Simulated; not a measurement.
## What each level of theory costs: C4H12Si, SMILES C[Si](C)(C)C, on Neoverse N1 cores, threads left to the program

Program: an electronic-structure code. No other job shared the machine, and each run was timed once from launch to exit. Hardware: an Arm Neoverse N1 node (56 of its 64 cores, memory capped at 64 GiB); a node with eight NVIDIA H100 80GB cards and 96 AMD EPYC 7R13 cores; a node with four NVIDIA GB300 Max-Q cards and 144 Grace (Neoverse V2) cores; a node with four NVIDIA GB200 cards and 144 Grace (Neoverse V2) cores. System services beside the runs took up to 5 cores. Precision is the program's default, which works at lower precision where that pays. The program fits or factors the two-electron integrals of a Gaussian basis by default.

The first rung is HF.

Commands are shown without the flags for output files and display.

```
atoms           : 17
electrons       : 50
basis           : cc-pvtz
basis functions : 322
```

Input used:

```yaml
crystal:
  periodic: [false, false, false]
  atoms:
    - { symbol: C, position_ang: [-0.4000, -1.1900, -1.3900] }
    - { symbol: Si, position_ang: [0.0000, 0.0000, 0.0000] }
    - { symbol: C, position_ang: [0.0100, 1.7500, -0.6600] }
    # ... 13 more atoms, left out here ...
    - { symbol: H, position_ang: [1.9400, 0.2800, 1.5200] }
basis:
  gaussian: { orbitals: cc-pvtz }
hamiltonian: { xc: hf }
```

Command for every rung:

```bash
taskset -c 8-63 dft run input.yaml --backend cpu --max-ram 64GiB
```

Lines that stand in the other rungs' inputs in place of, or beside, those above:

```yaml
# PBE
hamiltonian: { xc: pbe }
# r2SCAN
hamiltonian: { xc: r2scan }
# PBE0
hamiltonian: { xc: pbe0 }
# wB97M-V
hamiltonian: { xc: { name: wB97M-V } }
# MP2
correlation: { method: mp2 }
# (no hamiltonian line)
# RPA on PBE0
hamiltonian: { xc: pbe0 }
correlation: { method: rpa }
# CCSD(T)
correlation: { method: ccsd_t }
# (no hamiltonian line)
```

| level | wall time | against HF | SCF iterations | threads | host memory (GiB) |
| --- | --- | --- | --- | --- | --- |
| HF | 0.79 s | 1.0 | 12 | 56 | 0.81 |
| PBE | 1.1 s | 1.4 | 18 | 56 | 0.66 |
| PBE0 | 1.3 s | 1.6 | 16 | 56 | 0.96 |
| MP2 | 1.6 s | 2.1 | 14 | 56 | 1.0 |
| RPA on PBE0 | 2.6 s | 3.3 | 18 | 56 | 1.2 |
| wB97M-V | 2.9 s | 3.7 | 15 | 56 | 1.4 |
| CCSD(T) | 55 s | 70 | 21 | 56 | 13 |

SCF iterations count the mean-field evaluations of all starts and steps, without the stability tests. Correlated methods freeze the cores.

The first rung takes under a second, so the ratios are rough.

The same inputs on other machines (1 × H100: dft run input.yaml --backend cuda --devices 1; 1 × GB300: dft run input.yaml --backend cuda --devices 1; 1 × GB200: dft run input.yaml --backend cuda --devices 1):

| level | 1 × H100 | 1 × GB300 | 1 × GB200 |
| --- | --- | --- | --- |
| CCSD(T) | 3.6 s | 4.0 s | 3.4 s |
| HF | 1.7 s | 1.9 s | 1.6 s |
| MP2 | 1.9 s | 2.2 s | 2.0 s |
| PBE | 1.9 s | 2.8 s | 2.0 s |
| PBE0 | 2.0 s | 3.1 s | 2.1 s |
| RPA on PBE0 | 2.7 s | 3.6 s | 2.6 s |
| r2SCAN | 2.1 s | 3.6 s | 2.3 s |
| wB97M-V | 2.5 s | 5.0 s | 2.7 s |

Question: How long does r2SCAN take on Neoverse N1 cores, threads left to the program?

Answer: 1.9 s, 2.4 times the first rung; peak host memory 0.79 GiB.
